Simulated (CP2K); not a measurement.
**SnSiH6O (SMILES [SiH3][O][SnH3]): GFN2-xTB**

What is the energy change on altering one bond length of SnSiH6O at GFN2-xTB? 

The results are computed with CP2K 2026.2.

6 further runs of the same task are left out: 1 that didn't finish, 5 set aside as unsound or not needed.

## Step 1: The structure to begin with

SnSiH6O: 9 atoms, total charge 0, spin state singlet. SMILES: `[SiH3][O][SnH3]`. Geometry: relaxed at PBE0-D4/def2-TZVP.

Bond lengths: Si1–O2 1.627 Å, O2–Sn3 1.963 Å, Si1–H4 1.491 Å, Si1–H5 1.486 Å, Si1–H6 1.492 Å, Sn3–H7 1.699 Å, Sn3–H8 1.704 Å, Sn3–H9 1.705 Å. Some angles: Si1–O2–Sn3 136.5°, O2–Si1–H4 111.4°, O2–Si1–H5 108.9°, O2–Si1–H6 111.4°, O2–Sn3–H7 103.7°, O2–Sn3–H8 106.7°, O2–Sn3–H9 106.7°, H4–Si1–H5 108.8°, H4–Si1–H6 107.4°, H5–Si1–H6 108.8°.

## Step 2: A single-point energy at GFN2-xTB

Contents of molecule.pdb:

```
HETATM    1 Si   MOL A   1      -0.708   1.106  -0.962  1.00  0.00          SI
HETATM    2 O    MOL A   1       0.550   0.233  -0.411  1.00  0.00           O
HETATM    3 Sn   MOL A   1       0.837  -1.146   0.956  1.00  0.00          SN
HETATM    4 H    MOL A   1      -1.786   0.228  -1.502  1.00  0.00           H
HETATM    5 H    MOL A   1      -0.233   2.004  -2.046  1.00  0.00           H
HETATM    6 H    MOL A   1      -1.310   1.937   0.121  1.00  0.00           H
HETATM    7 H    MOL A   1       2.494  -1.500   0.830  1.00  0.00           H
HETATM    8 H    MOL A   1      -0.166  -2.461   0.545  1.00  0.00           H
HETATM    9 H    MOL A   1       0.410  -0.448   2.452  1.00  0.00           H
END
```

Contents of gas.inp:

```
&GLOBAL
   PROJECT gas
   RUN_TYPE ENERGY
   PRINT_LEVEL MEDIUM
&END GLOBAL
&FORCE_EVAL
   METHOD QUICKSTEP
   &DFT
      &QS
         METHOD XTB
         EPS_DEFAULT 1.0E-10
         &XTB
            GFN_TYPE TBLITE
            &TBLITE
               METHOD GFN2
            &END TBLITE
            CHECK_ATOMIC_CHARGES F
         &END XTB
      &END QS
      &POISSON
         PERIODIC NONE
         POISSON_SOLVER ANALYTIC
      &END POISSON
      &SCF
         SCF_GUESS ATOMIC
         EPS_SCF 1.0E-06
         MAX_SCF 150
         ADDED_MOS 8
         &DIAGONALIZATION
            ALGORITHM STANDARD
         &END DIAGONALIZATION
         &MIXING
            METHOD DIRECT_P_MIXING
            ALPHA 0.4
         &END MIXING
         &SMEAR ON
            METHOD FERMI_DIRAC
            ELECTRONIC_TEMPERATURE [K] 300
         &END SMEAR
      &END SCF
      &PRINT
         &MOMENTS
            PERIODIC F
            REFERENCE COM
            MAX_MOMENT 1
         &END MOMENTS
         &MO ON
            ENERGIES T
            OCCUPATION_NUMBERS T
            NDIGITS 6
            &EACH
               QS_SCF 0
            &END EACH
            ADD_LAST NUMERIC
         &END MO
         &HIRSHFELD OFF
         &END HIRSHFELD
      &END PRINT
   &END DFT
   # structure
   &SUBSYS
      &CELL
         ABC 16.3 16.5 16.5
         PERIODIC NONE
      &END CELL
      &TOPOLOGY
         COORD_FILE_NAME molecule.pdb
         COORD_FILE_FORMAT PDB
         CONN_FILE_FORMAT OFF
         &CENTER_COORDINATES
         &END CENTER_COORDINATES
      &END TOPOLOGY
   &END SUBSYS
&END FORCE_EVAL
```

The run is started by

```console
$ OMP_NUM_THREADS=1 cp2k.psmp gas.inp > gas.out
```

What it wrote:

```text
CP2K| version string:                                       CP2K version 2026.2
[...]
 GLOBAL| Method name                                                        CP2K
[...]
 GLOBAL| Run type                                                         ENERGY
[...]
                             - Atoms:                                          9
[...]
                             - Spherical basis functions:                     28
[...]
 Number of electrons:                                                         20
[...]
  *** SCF run converged in    20 steps ***
[...]
  Fermi energy:                                                -0.25454783585299
[...]
 TB_DIPOLE| Moment [Debye]          0.29052081      -1.86178637       1.86797191
 TB_DIPOLE| Derivative [a.u.]       0.00000000       0.00000000       0.00000000
[...]
 ENERGY| Total FORCE_EVAL ( QS ) energy [hartree]            -10.981765769805529
[...]
```

It took 0.24 s on 1 thread of Arm Neoverse V2, shared host.

## Step 3: The distorted shape at the same level

Contents of molecule.pdb:

```
HETATM    1 Si   MOL A   1      -1.087   0.388  -0.094  1.00  0.00          SI
HETATM    2 O    MOL A   1       0.170  -0.486   0.457  1.00  0.00           O
HETATM    3 Sn   MOL A   1       0.458  -1.864   1.824  1.00  0.00          SN
HETATM    4 H    MOL A   1      -2.166  -0.490  -0.634  1.00  0.00           H
HETATM    5 H    MOL A   1      -0.233   2.004  -2.046  1.00  0.00           H
HETATM    6 H    MOL A   1      -1.689   1.219   0.989  1.00  0.00           H
HETATM    7 H    MOL A   1       2.114  -2.218   1.698  1.00  0.00           H
HETATM    8 H    MOL A   1      -0.546  -3.179   1.412  1.00  0.00           H
HETATM    9 H    MOL A   1       0.031  -1.167   3.320  1.00  0.00           H
END
```

Contents of gas.inp:

```
&FORCE_EVAL
  METHOD Quickstep
  &DFT
    &QS
      METHOD XTB
      EPS_DEFAULT 1.0E-10
      &XTB
        GFN_TYPE TBLITE
        &TBLITE
          METHOD GFN2
        &END TBLITE
        CHECK_ATOMIC_CHARGES F
      &END XTB
    &END QS
    &POISSON
      PERIODIC NONE
      POISSON_SOLVER ANALYTIC
    &END POISSON
    &SCF
      SCF_GUESS ATOMIC
      EPS_SCF 1.0E-06
      MAX_SCF 150
      ADDED_MOS 8
      &DIAGONALIZATION
        ALGORITHM STANDARD
      &END DIAGONALIZATION
      &MIXING
        METHOD DIRECT_P_MIXING
        ALPHA 0.4
      &END MIXING
      &SMEAR ON
        METHOD FERMI_DIRAC
        ELECTRONIC_TEMPERATURE [K] 300
      &END SMEAR
    &END SCF
    &PRINT
      &MOMENTS
        PERIODIC F
        REFERENCE COM
        MAX_MOMENT 1
      &END MOMENTS
      &MO ON
        ENERGIES T
        OCCUPATION_NUMBERS T
        NDIGITS 6
        &EACH
          QS_SCF 0
        &END EACH
        ADD_LAST NUMERIC
      &END MO
      &HIRSHFELD OFF
      &END HIRSHFELD
    &END PRINT
  &END DFT
  &SUBSYS
    &CELL
      ABC 16.3 17.2 17.4
      PERIODIC NONE
    &END CELL
    &TOPOLOGY
      COORD_FILE_NAME molecule.pdb
      COORD_FILE_FORMAT PDB
      CONN_FILE_FORMAT OFF
      &CENTER_COORDINATES
      &END CENTER_COORDINATES
    &END TOPOLOGY
  &END SUBSYS
&END FORCE_EVAL

&GLOBAL
  PROJECT gas
  RUN_TYPE ENERGY
  PRINT_LEVEL MEDIUM
&END GLOBAL
```

The run is started by

```console
$ OMP_NUM_THREADS=1 cp2k.psmp -i gas.inp > gas.out 2>&1
```

What it wrote:

```text
CP2K| version string:                                       CP2K version 2026.2
[...]
 GLOBAL| Method name                                                        CP2K
[...]
 GLOBAL| Run type                                                         ENERGY
[...]
                             - Atoms:                                          9
[...]
                             - Spherical basis functions:                     28
[...]
 Number of electrons:                                                         20
[...]
  *** SCF run converged in    21 steps ***
[...]
  Fermi energy:                                                -0.31157726741667
[...]
 TB_DIPOLE| Moment [Debye]         -0.74402384      -3.63607427       4.04808068
 TB_DIPOLE| Derivative [a.u.]       0.00000000       0.00000000       0.00000000
[...]
 ENERGY| Total FORCE_EVAL ( QS ) energy [hartree]            -10.882677417037705
[...]
```

Wall time 0.24 s (1 thread of Arm Neoverse V2, shared host).

## Step 4: Results

Level: GFN2-xTB.

```
                                                          quantity          value
                                         first shape: total energy   -10.98177 Eh
            first shape: dipole moment (from atomic charges alone)         2.65 D
                                          first shape: HOMO energy      -11.03 eV
                                          first shape: LUMO energy       -6.03 eV
                                        first shape: HOMO–LUMO gap        5.00 eV
                                    first shape: dispersion energy  -13.39 kJ/mol
                                     distorted shape: total energy   -10.88268 Eh
        distorted shape: dipole moment (from atomic charges alone)         5.49 D
                                      distorted shape: HOMO energy       -9.40 eV
                                      distorted shape: LUMO energy       -7.59 eV
                                    distorted shape: HOMO–LUMO gap        1.81 eV
                                distorted shape: dispersion energy  -15.95 kJ/mol
energy change with the Si1–H5 bond stretched from 1.486 to 2.674 Å       2.696 eV
```

One bond (distorted shape) is far stretched, which a spin-restricted single reference describes badly. With the Si1–H5 bond stretched from 1.486 to 2.674 Å the energy rises by 2.70 eV (260 kJ/mol). The first shape isn't relaxed at this level, so the change isn't measured from a minimum. A restricted reference can't describe the breaking bond well at this length. The dipole (first shape) comes from point charges on the atoms alone, without atomic dipoles, so it is partial. The dipole (distorted shape) comes from point charges on the atoms alone, without atomic dipoles, so it is partial.
